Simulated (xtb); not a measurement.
**GFN0-xTB run of Mg2Se2 ((MgSe)2 ring)**

Aim: the vertical singlet–triplet gap of Mg2Se2 ((MgSe)2 ring) at GFN0-xTB, from 2 runs. 

The calculation is run with xtb 6.7.1.

3 further runs of the same task are left out: 1 that didn't finish, 2 set aside as unsound or not needed.

### Step 1. The molecule

The species is Mg2Se2 (4 atoms), meant as a singlet with charge 0. Geometry: a GFN2-xTB relaxation, a rough one for these elements and not checked as a minimum.

Bond lengths: Mg1–Se2 2.439 Å, Se2–Mg3 2.440 Å, Mg1–Se4 2.440 Å, Mg3–Se4 2.440 Å. Angles: Mg1–Se2–Mg3 72.9°, Se2–Mg1–Se4 107.1°, Se2–Mg3–Se4 107.1°, Mg1–Se4–Mg3 72.9°.

### Step 2. Energy and gradient at GFN0-xTB

File mol.coord:

```
$coord
      0.941952884081      0.840115543225     -2.431416118250  mg
     -2.303727324009      2.902676019209      0.108980505607  se
     -0.939382856551     -0.837110878687      2.434609755400  mg
      2.301176193741     -2.905680683747     -0.112155245497  se
$end
```

On the command line:

```sh
$ xtb mol.coord --grad --gfn 0 -c 0 | tee run.log
```

The log of the run:

```text
* xtb version 6.7.1
[...]
          :  # basis functions                  40          :
[...]
          :  # electrons                        16          :
[...]
 Zeroth order Hamiltonian       ...        0 min,  0.000 sec ( 16.777%)
[...]
         ::                     SUMMARY                     ::
         :::::::::::::::::::::::::::::::::::::::::::::::::::::
         :: total energy              -8.083395267181 Eh    ::
         :: gradient norm              0.003544897214 Eh/a0 ::
         :: HOMO-LUMO gap              3.415802901149 eV    ::
         ::.................................................::
         :: H0 energy                 -8.015651236869 Eh    ::
         :: repulsion energy           0.011164707276 Eh    ::
         :: electrostat energy        -0.078023293494 Eh    ::
         :: -> Gsolv                   0.000000000000 Eh    ::
         ::    -> Gsasa                0.000000000000 Eh    ::
         ::    -> Gshift               0.000000000000 Eh    ::
         :: dispersion energy         -0.000885444094 Eh    ::
         :: short-range corr.          0.000000000000 Eh    ::
         :: add. restraining           0.000000000000 Eh    ::
         :: total charge              -0.000000000000 e     ::
         :::::::::::::::::::::::::::::::::::::::::::::::::::::
[...]
         8        2.0000           -0.4037029             -10.9853 (HOMO)
         9                         -0.2781745              -7.5695 (LUMO)
[...]
     #   Z          covCN         q      C6AA      α(0)
     1  12          2.502     0.293    88.097    22.581
     2  34          1.604    -0.293   237.272    26.921
     3  12          2.502     0.293    88.098    22.581
     4  34          1.604    -0.293   237.268    26.920
[...]
     #   Z sym  total        # sym  WBO       # sym  WBO       # sym  WBO
 ---------------------------------------------------------------------------
     1  12      0.652 --     2      0.284     4      0.283
     2  34      0.583 --     1      0.284     3      0.283
     3  12      0.651 --     2      0.283     4      0.283
     4  34      0.582 --     1      0.283     3      0.283
 ---------------------------------------------------------------------------
[...]
          | TOTAL ENERGY               -8.083395267181 Eh   |
          | GRADIENT NORM               0.003544897214 Eh/α |
          | HOMO-LUMO GAP               3.415802901149 eV   |
           -------------------------------------------------
[...]
```

Standard error:

```text
normal termination of xtb
```

Wall time 0.017 s (1 thread of Arm Neoverse V2, shared host).

### Step 3. The triplet: a single-point energy at GFN0-xTB

File xcontrol:

```
$chrg 0
$spin 2
$end
```

File geo.gen:

```
4 C
 Mg Se
   1  1      0.49846000      0.44457000     -1.28665000
   2  2     -1.21908000      1.53603000      0.05767000
   3  1     -0.49710000     -0.44298000      1.28834000
   4  2      1.21773000     -1.53762000     -0.05935000
```

On the command line:

```sh
$ xtb geo.gen --dipole --gfn 0 --scc -I xcontrol > out.txt
```

The log of the run:

```text
* xtb version 6.7.1
[...]
          :  # basis functions                  40          :
[...]
          :  # electrons                        16          :
[...]
 Zeroth order Hamiltonian       ...        0 min,  0.000 sec ( 15.454%)
[...]
         ::                     SUMMARY                     ::
         :::::::::::::::::::::::::::::::::::::::::::::::::::::
         :: total energy              -7.957940098899 Eh    ::
         :: gradient norm              0.025067245769 Eh/a0 ::
         :: HOMO-LUMO gap              0.589806933987 eV    ::
         ::.................................................::
         :: H0 energy                 -7.890196068588 Eh    ::
         :: repulsion energy           0.011164707277 Eh    ::
         :: electrostat energy        -0.078023293494 Eh    ::
         :: -> Gsolv                   0.000000000000 Eh    ::
         ::    -> Gsasa                0.000000000000 Eh    ::
         ::    -> Gshift               0.000000000000 Eh    ::
         :: dispersion energy         -0.000885444094 Eh    ::
         :: short-range corr.          0.000000000000 Eh    ::
         :: add. restraining           0.000000000000 Eh    ::
         :: total charge              -0.000000000000 e     ::
         :::::::::::::::::::::::::::::::::::::::::::::::::::::
[...]
         9        1.0000           -0.2781745              -7.5695 (HOMO)
        10        0.0000           -0.2564995              -6.9797 (LUMO)
[...]
     #   Z          covCN         q      C6AA      α(0)
     1  12          2.502     0.293    88.097    22.581
     2  34          1.604    -0.293   237.272    26.921
     3  12          2.502     0.293    88.098    22.581
     4  34          1.604    -0.293   237.268    26.920
[...]
     #   Z sym  total        # sym  WBO       # sym  WBO       # sym  WBO
 ---------------------------------------------------------------------------
     1  12      1.074 --     3      0.573     2      0.251     4      0.250
     2  34      0.869 --     4      0.368     1      0.251     3      0.250
     3  12      1.073 --     1      0.573     2      0.250     4      0.250
     4  34      0.868 --     2      0.368     1      0.250     3      0.250
 ---------------------------------------------------------------------------
[...]
          | TOTAL ENERGY               -7.957940098899 Eh   |
          | GRADIENT NORM               0.025067245769 Eh/α |
          | HOMO-LUMO GAP               0.589806933987 eV   |
           -------------------------------------------------
[...]
```

Standard error:

```text
normal termination of xtb
```

Wall time 0.017 s (1 thread of Arm Neoverse V2, shared host).

### Step 4. Results

Level: GFN0-xTB.

| quantity | value |
| --- | --- |
| singlet: total energy | -8.08340 Eh |
| singlet: dipole moment | 0.05 D |
| singlet: HOMO energy | -10.99 eV |
| singlet: LUMO energy | -7.57 eV |
| singlet: HOMO–LUMO gap | 3.42 eV |
| singlet: dispersion energy | -2.32 kJ/mol |
| singlet: largest force on an atom | 0.120 eV/Å |
| singlet: mean polarisability (D4 model) | 99.0 bohr³ |
| triplet: total energy | -7.95794 Eh |
| triplet: dipole moment | 0.03 D |
| triplet: HOMO energy (partly filled) | -7.57 eV |
| triplet: LUMO energy | -6.98 eV |
| triplet: dispersion energy | -2.32 kJ/mol |
| triplet: mean polarisability (D4 model) | 99.0 bohr³ |
| vertical energy of the triplet above the singlet | 3.414 eV |

The method runs without spin polarisation, so open shells lack the exchange term that lowers high spin: such gaps come out too high and can have the wrong sign. At this shape the triplet lies 3.41 eV (329 kJ/mol) above the singlet. 
